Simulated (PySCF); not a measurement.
# CH₇NOSi: core binding energies at several levels of theory, part 2 of 3

PySCF 2.14.0. Atoms count from 0. The steps go on from the part before.

### Step 6. Core holes by ΔSCF: PBE, X2C

Job settings and geometry (Å):

```
{"job": {"kind": "xps", "xc": "PBE"}, "charge": 0, "multiplicity": 1}
N     -1.095394     0.875893    -0.023947
C     -0.688090    -0.529864    -0.083663
Si     1.212595    -0.523494    -0.024972
O      1.591998     0.858076    -0.870171
H     -1.053200     1.225628     0.931922
H     -2.056130     1.003412    -0.335072
H     -1.164915    -1.192801     0.664628
H     -0.968395    -0.926513    -1.074139
H      1.802674    -1.732902    -0.668756
H      1.690940    -0.463407     1.394161
H      0.766162     1.380235    -0.886206
```

With the program's defaults for keys left out, this is: delta-SCF UKS PBE, pcX-2 on the ionised atom, pcseg-1 elsewhere, spin-free X2C.

Log:

```text
ground state, core basis on atom 0 (N), 126 functions
  cycle   1  E = -461.95064301  |g| = 8.28e-01
  cycle   2  E = -461.37628261  |g| = 1.84e+00
  cycle   3  E = -462.08050954  |g| = 1.91e-01
  cycle   4  E = -462.08683427  |g| = 1.17e-01
  cycle   5  E = -462.08975156  |g| = 2.40e-02
  cycle   6  E = -462.08988717  |g| = 8.95e-03
  cycle   7  E = -462.08990442  |g| = 1.55e-03
  cycle   8  E = -462.08990318  |g| = 2.45e-04
  E(ground) = -462.09021224 Eh
hole in N 1s of atom 0
  cycle   1  E = -446.53079662  |g| = 1.88e+00
  cycle   2  E = -444.10589822  |g| = 2.71e+00
  cycle   3  E = -446.95573372  |g| = 7.62e-01
  cycle   4  E = -447.07430033  |g| = 6.06e-01
  cycle   5  E = -447.20332612  |g| = 1.63e-01
  cycle   6  E = -447.21503643  |g| = 2.34e-02
  cycle   7  E = -447.21531692  |g| = 7.29e-03
  cycle   8  E = -447.21533949  |g| = 2.79e-03
  cycle   9  E = -447.21534395  |g| = 5.93e-04
  cycle  10  E = -447.21534372  |g| = 1.69e-04
  E(ion) = -447.21560884 Eh   <S^2> = 0.7589   hole on atom = 1.000   binding energy = 404.759 eV
ground state, core basis on atom 1 (C), 126 functions
  cycle   1  E = -462.07930346  |g| = 7.27e-02
  cycle   2  E = -462.07918603  |g| = 2.77e-02
  cycle   3  E = -462.07905405  |g| = 3.62e-02
  cycle   4  E = -462.07937407  |g| = 4.44e-03
  cycle   5  E = -462.07937741  |g| = 7.53e-04
  cycle   6  E = -462.07937775  |g| = 1.14e-04
  E(ground) = -462.07953915 Eh
hole in C 1s of atom 1
  cycle   1  E = -450.84949433  |g| = 1.52e+00
  cycle   2  E = -449.26515747  |g| = 2.35e+00
  cycle   3  E = -451.28448418  |g| = 5.49e-01
  cycle   4  E = -451.30106217  |g| = 5.31e-01
  cycle   5  E = -451.40687363  |g| = 8.55e-02
  cycle   6  E = -451.40998169  |g| = 1.94e-02
  cycle   7  E = -451.41011251  |g| = 8.92e-03
  cycle   8  E = -451.41014695  |g| = 1.33e-03
  cycle   9  E = -451.41014741  |g| = 3.25e-04
  E(ion) = -451.41027970 Eh   <S^2> = 0.7613   hole on atom = 1.000   binding energy = 290.325 eV
ground state, core basis on atom 2 (Si), 137 functions
  cycle   1  E = -462.15159871  |g| = 2.69e-01
  cycle   2  E = -462.15160656  |g| = 5.28e-02
  cycle   3  E = -462.15155624  |g| = 4.62e-02
  cycle   4  E = -462.15194133  |g| = 1.26e-02
  cycle   5  E = -462.15197757  |g| = 2.54e-03
  cycle   6  E = -462.15197886  |g| = 7.25e-04
  cycle   7  E = -462.15197899  |g| = 9.54e-05
  E(ground) = -462.15222286 Eh
hole in Si 1s of atom 2
  cycle   1  E = -393.32776711  |g| = 4.42e+00
  cycle   2  E = -392.21935675  |g| = 2.68e+00
  cycle   3  E = -393.19119011  |g| = 1.49e+00
  cycle   4  E = -394.34335582  |g| = 3.79e-01
  cycle   5  E = -394.37633444  |g| = 2.45e-01
  cycle   6  E = -394.40366267  |g| = 3.51e-02
  cycle   7  E = -394.40418519  |g| = 1.48e-02
  cycle   8  E = -394.40428528  |g| = 5.25e-03
  cycle   9  E = -394.40429821  |g| = 2.15e-03
  cycle  10  E = -394.40429944  |g| = 6.60e-04
  cycle  11  E = -394.40429989  |g| = 7.97e-05
  E(ion) = -394.40454754 Eh   <S^2> = 0.7514   hole on atom = 1.000   binding energy = 1843.508 eV
hole in Si 2p of atom 2
  cycle   1  E = -457.91554045  |g| = 1.23e+00
  cycle   2  E = -457.43435493  |g| = 1.42e+00
  cycle   3  E = -458.10669271  |g| = 5.18e-01
  cycle   4  E = -458.22457845  |g| = 1.71e-01
  cycle   5  E = -458.23394533  |g| = 7.51e-02
  cycle   6  E = -458.23611438  |g| = 3.69e-02
  cycle   7  E = -458.23667549  |g| = 5.34e-03
  cycle   8  E = -458.23668897  |g| = 1.93e-03
  cycle   9  E = -458.23669041  |g| = 6.25e-04
  cycle  10  E = -458.23669016  |g| = 1.20e-04
  E(ion) = -458.23692250 Eh   <S^2> = 0.7517   hole on atom = 1.002   binding energy = 106.541 eV
  2p3/2 = 106.304 eV   2p1/2 = 106.928 eV
ground state, core basis on atom 3 (O), 126 functions
  cycle   1  E = -462.10831752  |g| = 1.14e-01
  cycle   2  E = -462.10797215  |g| = 5.33e-02
  cycle   3  E = -462.10747096  |g| = 7.69e-02
  cycle   4  E = -462.10850841  |g| = 7.50e-03
  cycle   5  E = -462.10852462  |g| = 6.03e-04
  cycle   6  E = -462.10852416  |g| = 3.38e-04
  E(ground) = -462.10897036 Eh
hole in O 1s of atom 3
  cycle   1  E = -441.56759551  |g| = 2.25e+00
  cycle   2  E = -440.31557521  |g| = 2.62e+00
  cycle   3  E = -442.18339739  |g| = 6.78e-01
  cycle   4  E = -442.24770295  |g| = 5.39e-01
  cycle   5  E = -442.37854594  |g| = 1.04e-01
  cycle   6  E = -442.38274640  |g| = 2.42e-02
  cycle   7  E = -442.38299029  |g| = 1.06e-02
  cycle   8  E = -442.38304850  |g| = 1.42e-03
  cycle   9  E = -442.38304978  |g| = 3.04e-04
  E(ion) = -442.38338977 Eh   <S^2> = 0.7564   hole on atom = 1.000   binding energy = 536.760 eV
```

Run time: 12 s. Hardware: 1 thread of Arm Neoverse V2, shared host; peak memory 0.52 GiB.

Binding energies by hole, beside the orbital energy of the ground state; the difference holds orbital relaxation and, for a density functional, its self-interaction error:

| hole | stands for | environment | ΔSCF (eV; 2p as the shell's mean) | −ε (eV) | ⟨S²⟩ |
| --- | --- | --- | --- | --- | --- |
| N1s on N0 | N0 | amine nitrogen | 404.76 | 381.0 | 0.759 |
| C1s on C1 | C1 | sp3 CH2 bonded to N and Si | 290.33 | 269.7 | 0.761 |
| Si1s on Si2 | Si2 | silicon bonded to C, O, 2 H | 1843.51 | 1783.5 | 0.751 |
| Si2p on Si2 | Si2 | silicon bonded to C, O, 2 H | 106.51 | 94.0 | 0.752 |
| O1s on O3 | O3 | oxygen bonded to Si, H | 536.76 | 509.9 | 0.756 |

With the spin-orbit splitting: Si2 2p3/2 106.30, 2p1/2 106.93 eV. The table gives each 2p level as the mean over the whole 2p shell (two parts 2p3/2, one part 2p1/2), which differs a little from the single hole in the log.

### Step 7. X-ray photoelectron lines: HF, X2C

The job, as its differences from that of step 6:

```diff
@@ -1,2 +1,2 @@
-{"job": {"kind": "xps", "xc": "PBE"}, "charge": 0, "multiplicity": 1}
+{"job": {"kind": "xps", "xc": "HF"}, "charge": 0, "multiplicity": 1}
 N     -1.095394     0.875893    -0.023947
```

With the program's defaults for keys left out, this is: delta-SCF UKS HF, pcX-2 on the ionised atom, pcseg-1 elsewhere, spin-free X2C.

Log:

```text
ground state, core basis on atom 0 (N), 126 functions
  cycle   1  E = -460.74842718  |g| = 5.47e-01
  cycle   2  E = -460.80650615  |g| = 3.10e-01
  cycle   3  E = -460.82492571  |g| = 5.99e-02
  cycle   4  E = -460.82599201  |g| = 8.80e-03
  cycle   5  E = -460.82602688  |g| = 2.84e-03
  cycle   6  E = -460.82603006  |g| = 9.41e-04
  cycle   7  E = -460.82603060  |g| = 2.62e-04
  E(ground) = -460.82603060 Eh
hole in N 1s of atom 0
  cycle   1  E = -445.25136849  |g| = 1.84e+00
  cycle   2  E = -445.66556964  |g| = 1.00e+00
  cycle   3  E = -445.92929728  |g| = 1.11e-01
  cycle   4  E = -445.93362750  |g| = 2.26e-02
  cycle   5  E = -445.93414980  |g| = 1.39e-02
  cycle   6  E = -445.93440686  |g| = 7.23e-03
  cycle   7  E = -445.93449300  |g| = 2.46e-03
  cycle   8  E = -445.93450219  |g| = 8.58e-04
  cycle   9  E = -445.93450314  |g| = 2.52e-04
  E(ion) = -445.93450314 Eh   <S^2> = 0.7784   hole on atom = 1.000   binding energy = 405.219 eV
ground state, core basis on atom 1 (C), 126 functions
  cycle   1  E = -460.81699975  |g| = 2.83e-02
  cycle   2  E = -460.81709966  |g| = 5.69e-03
  cycle   3  E = -460.81710685  |g| = 2.65e-03
  cycle   4  E = -460.81710852  |g| = 4.00e-04
  E(ground) = -460.81710852 Eh
hole in C 1s of atom 1
  cycle   1  E = -449.56410124  |g| = 1.49e+00
  cycle   2  E = -449.90589361  |g| = 8.02e-01
  cycle   3  E = -450.11613389  |g| = 1.13e-01
  cycle   4  E = -450.12148878  |g| = 2.75e-02
  cycle   5  E = -450.12207877  |g| = 1.66e-02
  cycle   6  E = -450.12252445  |g| = 9.51e-03
  cycle   7  E = -450.12275649  |g| = 3.90e-03
  cycle   8  E = -450.12278662  |g| = 1.50e-03
  cycle   9  E = -450.12279051  |g| = 5.25e-04
  cycle  10  E = -450.12279103  |g| = 2.37e-04
  E(ion) = -450.12279103 Eh   <S^2> = 0.7897   hole on atom = 1.000   binding energy = 291.007 eV
ground state, core basis on atom 2 (Si), 137 functions
  cycle   1  E = -460.89080895  |g| = 7.69e-02
  cycle   2  E = -460.89114967  |g| = 9.99e-03
  cycle   3  E = -460.89116968  |g| = 3.39e-03
  cycle   4  E = -460.89117283  |g| = 9.22e-04
  cycle   5  E = -460.89117321  |g| = 2.89e-04
  E(ground) = -460.89117321 Eh
hole in Si 1s of atom 2
  cycle   1  E = -391.94300431  |g| = 4.32e+00
  cycle   2  E = -392.88059160  |g| = 1.00e+00
  cycle   3  E = -392.97792903  |g| = 1.10e-01
  cycle   4  E = -392.98122504  |g| = 4.59e-02
  cycle   5  E = -392.98203198  |g| = 8.20e-03
  cycle   6  E = -392.98208927  |g| = 3.28e-03
  cycle   7  E = -392.98210727  |g| = 1.65e-03
  cycle   8  E = -392.98211358  |g| = 8.39e-04
  cycle   9  E = -392.98211518  |g| = 3.87e-04
  E(ion) = -392.98211518 Eh   <S^2> = 0.7544   hole on atom = 1.000   binding energy = 1847.900 eV
hole in Si 2p of atom 2
  cycle   1  E = -456.65754106  |g| = 1.21e+00
  cycle   2  E = -456.93644990  |g| = 4.02e-01
  cycle   3  E = -456.96663038  |g| = 4.98e-02
  cycle   4  E = -456.96757365  |g| = 2.51e-02
  cycle   5  E = -456.96790114  |g| = 7.38e-03
  cycle   6  E = -456.96798259  |g| = 3.74e-03
  cycle   7  E = -456.96801498  |g| = 1.67e-03
  cycle   8  E = -456.96802209  |g| = 6.99e-04
  cycle   9  E = -456.96802299  |g| = 2.53e-04
  E(ion) = -456.96802299 Eh   <S^2> = 0.7602   hole on atom = 1.002   binding energy = 106.754 eV
  2p3/2 = 106.562 eV   2p1/2 = 107.157 eV
ground state, core basis on atom 3 (O), 126 functions
  cycle   1  E = -460.84818645  |g| = 3.54e-02
  cycle   2  E = -460.84829767  |g| = 7.34e-03
  cycle   3  E = -460.84830571  |g| = 4.13e-03
  cycle   4  E = -460.84830859  |g| = 5.10e-04
  cycle   5  E = -460.84830872  |g| = 1.65e-04
  E(ground) = -460.84830872 Eh
hole in O 1s of atom 3
  cycle   1  E = -440.30129436  |g| = 2.20e+00
  cycle   2  E = -440.83363696  |g| = 1.14e+00
  cycle   3  E = -441.10363066  |g| = 9.85e-02
  cycle   4  E = -441.10634502  |g| = 2.09e-02
  cycle   5  E = -441.10666983  |g| = 1.18e-02
  cycle   6  E = -441.10680023  |g| = 4.46e-03
  cycle   7  E = -441.10682248  |g| = 1.25e-03
  cycle   8  E = -441.10682426  |g| = 4.64e-04
  E(ion) = -441.10682426 Eh   <S^2> = 0.7680   hole on atom = 1.000   binding energy = 537.193 eV
```

Wall time 10 s (1 thread of Arm Neoverse V2, shared host); peak memory 0.52 GiB.

The holes in one table. −ε is the ground-state orbital energy:

| hole | stands for | environment | ΔSCF (eV; 2p as the shell's mean) | −ε (eV) | ⟨S²⟩ |
| --- | --- | --- | --- | --- | --- |
| N1s on N0 | N0 | amine nitrogen | 405.22 | 423.8 | 0.778 |
| C1s on C1 | C1 | sp3 CH2 bonded to N and Si | 291.01 | 306.2 | 0.790 |
| Si1s on Si2 | Si2 | silicon bonded to C, O, 2 H | 1847.90 | 1876.2 | 0.754 |
| Si2p on Si2 | Si2 | silicon bonded to C, O, 2 H | 106.76 | 115.2 | 0.760 |
| O1s on O3 | O3 | oxygen bonded to Si, H | 537.19 | 559.1 | 0.768 |

With the spin-orbit splitting: Si2 2p3/2 106.56, 2p1/2 107.16 eV. The table gives each 2p level as the mean over the whole 2p shell (two parts 2p3/2, one part 2p1/2), which differs a little from the single hole in the log.

### Step 8. X-ray photoelectron lines: SCAN, X2C

The job, as its differences from that of step 7:

```diff
@@ -1,2 +1,2 @@
-{"job": {"kind": "xps", "xc": "HF"}, "charge": 0, "multiplicity": 1}
+{"job": {"kind": "xps", "basis": "pcX-1"}, "charge": 0, "multiplicity": 1}
 N     -1.095394     0.875893    -0.023947
```

Method: delta-SCF UKS SCAN, pcX-1 on the ionised atom, pcseg-1 elsewhere, spin-free X2C.

Log:

```text
ground state, core basis on atom 0 (N), 105 functions
  cycle   1  E = -462.21684002  |g| = 7.55e-01
  cycle   2  E = -461.93241297  |g| = 1.40e+00
  cycle   3  E = -462.32677106  |g| = 1.51e-01
  cycle   4  E = -462.33125167  |g| = 6.78e-02
  cycle   5  E = -462.33228396  |g| = 1.35e-02
  cycle   6  E = -462.33232259  |g| = 5.46e-03
  cycle   7  E = -462.33232934  |g| = 1.23e-03
  cycle   8  E = -462.33233049  |g| = 1.83e-04
  E(ground) = -462.37179333 Eh
hole in N 1s of atom 0
  cycle   1  E = -446.74692708  |g| = 1.85e+00
  cycle   2  E = -446.10789379  |g| = 2.03e+00
  cycle   3  E = -447.37330770  |g| = 3.97e-01
  cycle   4  E = -447.41921351  |g| = 1.50e-01
  cycle   5  E = -447.42562600  |g| = 7.95e-02
  cycle   6  E = -447.42807238  |g| = 1.09e-02
  cycle   7  E = -447.42812629  |g| = 4.26e-03
  cycle   8  E = -447.42813740  |g| = 1.49e-03
  cycle   9  E = -447.42813836  |g| = 4.34e-04
  E(ion) = -447.46733530 Eh   <S^2> = 0.7646   hole on atom = 1.000   binding energy = 405.571 eV
ground state, core basis on atom 1 (C), 105 functions
  cycle   1  E = -462.33126315  |g| = 4.05e-02
  cycle   2  E = -462.33085544  |g| = 5.73e-02
  cycle   3  E = -462.33158877  |g| = 3.05e-03
  cycle   4  E = -462.33158898  |g| = 2.54e-03
  cycle   5  E = -462.33159080  |g| = 3.38e-04
  E(ground) = -462.37236242 Eh
hole in C 1s of atom 1
  cycle   1  E = -451.06768371  |g| = 1.51e+00
  cycle   2  E = -450.29292666  |g| = 1.88e+00
  cycle   3  E = -451.57019938  |g| = 3.89e-01
  cycle   4  E = -451.60667080  |g| = 2.49e-01
  cycle   5  E = -451.62937283  |g| = 6.46e-02
  cycle   6  E = -451.63084561  |g| = 2.17e-02
  cycle   7  E = -451.63105271  |g| = 5.70e-03
  cycle   8  E = -451.63107610  |g| = 2.08e-03
  cycle   9  E = -451.63108186  |g| = 8.47e-04
  cycle  10  E = -451.63108212  |g| = 2.52e-04
  E(ion) = -451.67090878 Eh   <S^2> = 0.7710   hole on atom = 1.000   binding energy = 291.201 eV
ground state, core basis on atom 2 (Si), 117 functions
  cycle   1  E = -462.43118084  |g| = 1.85e-01
  cycle   2  E = -462.43090221  |g| = 6.03e-02
  cycle   3  E = -462.43086253  |g| = 5.71e-02
  cycle   4  E = -462.43167317  |g| = 7.45e-03
  cycle   5  E = -462.43167963  |g| = 2.71e-03
  cycle   6  E = -462.43168105  |g| = 1.74e-04
  E(ground) = -462.43022989 Eh
hole in Si 1s of atom 2
  cycle   1  E = -393.50101877  |g| = 4.35e+00
  cycle   2  E = -393.70515604  |g| = 2.08e+00
  cycle   3  E = -394.22929894  |g| = 8.00e-01
  cycle   4  E = -394.48080483  |g| = 4.08e-01
  cycle   5  E = -394.53829853  |g| = 1.33e-01
  cycle   6  E = -394.54609863  |g| = 3.73e-02
  cycle   7  E = -394.54658570  |g| = 1.79e-02
  cycle   8  E = -394.54673662  |g| = 2.84e-03
  cycle   9  E = -394.54673901  |g| = 1.34e-03
  cycle  10  E = -394.54674123  |g| = 2.96e-04
  E(ion) = -394.55385601 Eh   <S^2> = 0.7521   hole on atom = 1.000   binding energy = 1847.010 eV
hole in Si 2p of atom 2
  cycle   1  E = -458.15803782  |g| = 1.23e+00
  cycle   2  E = -458.08994670  |g| = 1.05e+00
  cycle   3  E = -458.42035989  |g| = 3.28e-01
  cycle   4  E = -458.46209184  |g| = 1.37e-01
  cycle   5  E = -458.46853391  |g| = 4.05e-02
  cycle   6  E = -458.46925551  |g| = 1.60e-02
  cycle   7  E = -458.46937040  |g| = 3.08e-03
  cycle   8  E = -458.46937351  |g| = 1.01e-03
  cycle   9  E = -458.46937454  |g| = 3.19e-04
  E(ion) = -458.47934252 Eh   <S^2> = 0.7516   hole on atom = 1.002   binding energy = 107.509 eV
  2p3/2 = 107.267 eV   2p1/2 = 107.888 eV
ground state, core basis on atom 3 (O), 105 functions
  cycle   1  E = -462.33396608  |g| = 3.61e-02
  cycle   2  E = -462.33405298  |g| = 2.32e-02
  cycle   3  E = -462.33422134  |g| = 6.07e-03
  cycle   4  E = -462.33422691  |g| = 3.61e-03
  cycle   5  E = -462.33423101  |g| = 5.18e-04
  cycle   6  E = -462.33422999  |g| = 2.17e-04
  E(ground) = -462.37263695 Eh
hole in O 1s of atom 3
  cycle   1  E = -441.76190358  |g| = 2.21e+00
  cycle   2  E = -441.08785949  |g| = 2.25e+00
  cycle   3  E = -442.44335664  |g| = 5.53e-01
  cycle   4  E = -442.49940380  |g| = 3.71e-01
  cycle   5  E = -442.56373373  |g| = 6.47e-02
  cycle   6  E = -442.56540093  |g| = 1.37e-02
  cycle   7  E = -442.56547324  |g| = 7.34e-03
  cycle   8  E = -442.56550308  |g| = 1.29e-03
  cycle   9  E = -442.56550385  |g| = 4.18e-04
  E(ion) = -442.60530474 Eh   <S^2> = 0.7612   hole on atom = 1.000   binding energy = 537.897 eV
```

Wall time 15 s (1 thread of Arm Neoverse V2, shared host); peak memory 0.52 GiB.

The holes in one table. −ε is the ground-state orbital energy:

| hole | stands for | environment | ΔSCF (eV; 2p as the shell's mean) | −ε (eV) | ⟨S²⟩ |
| --- | --- | --- | --- | --- | --- |
| N1s on N0 | N0 | amine nitrogen | 405.57 | 385.9 | 0.765 |
| C1s on C1 | C1 | sp3 CH2 bonded to N and Si | 291.20 | 274.1 | 0.771 |
| Si1s on Si2 | Si2 | silicon bonded to C, O, 2 H | 1847.01 | 1793.5 | 0.752 |
| Si2p on Si2 | Si2 | silicon bonded to C, O, 2 H | 107.47 | 96.3 | 0.752 |
| O1s on O3 | O3 | oxygen bonded to Si, H | 537.90 | 515.8 | 0.761 |

With the spin-orbit splitting: Si2 2p3/2 107.27, 2p1/2 107.89 eV. The table gives each 2p level as the mean over the whole 2p shell (two parts 2p3/2, one part 2p1/2), which differs a little from the single hole in the log.

### Step 9. X-ray photoelectron lines: SCAN, X2C

The job, as its differences from that of step 8:

```diff
@@ -1,2 +1,2 @@
-{"job": {"kind": "xps", "basis": "pcX-1"}, "charge": 0, "multiplicity": 1}
+{"job": {"kind": "xps", "basis": "def2-TZVP"}, "charge": 0, "multiplicity": 1}
 N     -1.095394     0.875893    -0.023947
```

Method: delta-SCF UKS SCAN, def2-TZVP on the ionised atom, pcseg-1 elsewhere, spin-free X2C.

Log:

```text
ground state, core basis on atom 0 (N), 112 functions
  cycle   1  E = -462.24366405  |g| = 7.61e-01
  cycle   2  E = -461.94966328  |g| = 1.42e+00
  cycle   3  E = -462.35699175  |g| = 1.45e-01
  cycle   4  E = -462.36109117  |g| = 6.82e-02
  cycle   5  E = -462.36215203  |g| = 1.52e-02
  cycle   6  E = -462.36219810  |g| = 5.96e-03
  cycle   7  E = -462.36220631  |g| = 1.17e-03
  cycle   8  E = -462.36220723  |g| = 1.86e-04
  E(ground) = -462.40232562 Eh
hole in N 1s of atom 0
  cycle   1  E = -446.77012888  |g| = 1.80e+00
  cycle   2  E = -446.15323235  |g| = 1.87e+00
  cycle   3  E = -447.36281504  |g| = 4.49e-01
  cycle   4  E = -447.42967604  |g| = 1.54e-01
  cycle   5  E = -447.43667376  |g| = 7.78e-02
  cycle   6  E = -447.43905679  |g| = 9.81e-03
  cycle   7  E = -447.43910275  |g| = 3.80e-03
  cycle   8  E = -447.43911191  |g| = 1.79e-03
  cycle   9  E = -447.43911303  |g| = 3.26e-04
  E(ion) = -447.47830583 Eh   <S^2> = 0.7640   hole on atom = 1.000   binding energy = 406.103 eV
ground state, core basis on atom 1 (C), 112 functions
  cycle   1  E = -462.35312680  |g| = 2.22e-02
  cycle   2  E = -462.35302251  |g| = 3.05e-02
  cycle   3  E = -462.35322582  |g| = 3.38e-03
  cycle   4  E = -462.35322716  |g| = 1.47e-03
  cycle   5  E = -462.35322637  |g| = 5.69e-04
  cycle   6  E = -462.35322751  |g| = 1.18e-04
  E(ground) = -462.39425911 Eh
hole in C 1s of atom 1
  cycle   1  E = -451.08801197  |g| = 1.47e+00
  cycle   2  E = -450.34208852  |g| = 1.75e+00
  cycle   3  E = -451.55798125  |g| = 4.32e-01
  cycle   4  E = -451.61335303  |g| = 2.52e-01
  cycle   5  E = -451.63681402  |g| = 5.88e-02
  cycle   6  E = -451.63804692  |g| = 2.28e-02
  cycle   7  E = -451.63827821  |g| = 5.99e-03
  cycle   8  E = -451.63830428  |g| = 2.35e-03
  cycle   9  E = -451.63831178  |g| = 8.64e-04
  cycle  10  E = -451.63831364  |g| = 3.38e-04
  E(ion) = -451.67815995 Eh   <S^2> = 0.7699   hole on atom = 1.000   binding energy = 291.600 eV
ground state, core basis on atom 2 (Si), 114 functions
  cycle   1  E = -462.38514506  |g| = 5.15e-02
  cycle   2  E = -462.38506590  |g| = 4.93e-02
  cycle   3  E = -462.38547231  |g| = 1.50e-02
  cycle   4  E = -462.38551508  |g| = 2.93e-03
  cycle   5  E = -462.38551725  |g| = 9.38e-04
  cycle   6  E = -462.38551620  |g| = 3.32e-04
  E(ground) = -462.38496139 Eh
hole in Si 1s of atom 2
  cycle   1  E = -393.43768470  |g| = 2.95e+00
  cycle   2  E = -393.49800195  |g| = 1.73e+00
  cycle   3  E = -394.06477863  |g| = 7.50e-01
  cycle   4  E = -394.33471173  |g| = 2.75e-01
  cycle   5  E = -394.35769754  |g| = 1.19e-01
  cycle   6  E = -394.36398053  |g| = 3.33e-02
  cycle   7  E = -394.36445685  |g| = 7.65e-03
  cycle   8  E = -394.36448218  |g| = 2.34e-03
  cycle   9  E = -394.36448454  |g| = 7.34e-04
  cycle  10  E = -394.36448477  |g| = 2.56e-04
  E(ion) = -394.37205818 Eh   <S^2> = 0.7519   hole on atom = 1.000   binding energy = 1850.725 eV
hole in Si 2p of atom 2
  cycle   1  E = -458.11377748  |g| = 1.18e+00
  cycle   2  E = -458.01059097  |g| = 1.01e+00
  cycle   3  E = -458.35723624  |g| = 3.73e-01
  cycle   4  E = -458.41505274  |g| = 1.32e-01
  cycle   5  E = -458.42127618  |g| = 4.06e-02
  cycle   6  E = -458.42194838  |g| = 1.83e-02
  cycle   7  E = -458.42210079  |g| = 2.40e-03
  cycle   8  E = -458.42210268  |g| = 9.78e-04
  cycle   9  E = -458.42210373  |g| = 3.59e-04
  E(ion) = -458.43390073 Eh   <S^2> = 0.7515   hole on atom = 1.003   binding energy = 107.514 eV
  2p3/2 = 107.278 eV   2p1/2 = 107.889 eV
ground state, core basis on atom 3 (O), 112 functions
  cycle   1  E = -462.38012661  |g| = 5.36e-02
  cycle   2  E = -462.37902797  |g| = 9.41e-02
  cycle   3  E = -462.38061226  |g| = 8.61e-03
  cycle   4  E = -462.38062918  |g| = 2.02e-03
  cycle   5  E = -462.38062989  |g| = 6.56e-04
  cycle   6  E = -462.38062899  |g| = 1.59e-04
  E(ground) = -462.41926476 Eh
hole in O 1s of atom 3
  cycle   1  E = -441.80216388  |g| = 2.13e+00
  cycle   2  E = -441.16666176  |g| = 2.03e+00
  cycle   3  E = -442.44054740  |g| = 6.04e-01
  cycle   4  E = -442.53289135  |g| = 3.52e-01
  cycle   5  E = -442.58906666  |g| = 7.47e-02
  cycle   6  E = -442.59136787  |g| = 1.32e-02
  cycle   7  E = -442.59143683  |g| = 6.73e-03
  cycle   8  E = -442.59146035  |g| = 1.27e-03
  cycle   9  E = -442.59146079  |g| = 3.99e-04
  E(ion) = -442.63114725 Eh   <S^2> = 0.7610   hole on atom = 1.000   binding energy = 538.462 eV
```

It took 18 s on 1 thread of Arm Neoverse V2, shared host; peak memory 0.52 GiB.

Binding energies by hole, beside the orbital energy of the ground state; the difference holds orbital relaxation and, for a density functional, its self-interaction error:

| hole | stands for | environment | ΔSCF (eV; 2p as the shell's mean) | −ε (eV) | ⟨S²⟩ |
| --- | --- | --- | --- | --- | --- |
| N1s on N0 | N0 | amine nitrogen | 406.10 | 386.1 | 0.764 |
| C1s on C1 | C1 | sp3 CH2 bonded to N and Si | 291.60 | 274.2 | 0.770 |
| Si1s on Si2 | Si2 | silicon bonded to C, O, 2 H | 1850.73 | 1794.4 | 0.752 |
| Si2p on Si2 | Si2 | silicon bonded to C, O, 2 H | 107.48 | 96.3 | 0.751 |
| O1s on O3 | O3 | oxygen bonded to Si, H | 538.46 | 515.9 | 0.761 |

With the spin-orbit splitting: Si2 2p3/2 107.28, 2p1/2 107.89 eV. The table gives each 2p level as the mean over the whole 2p shell (two parts 2p3/2, one part 2p1/2), which differs a little from the single hole in the log.

[end of part 2 of 3]
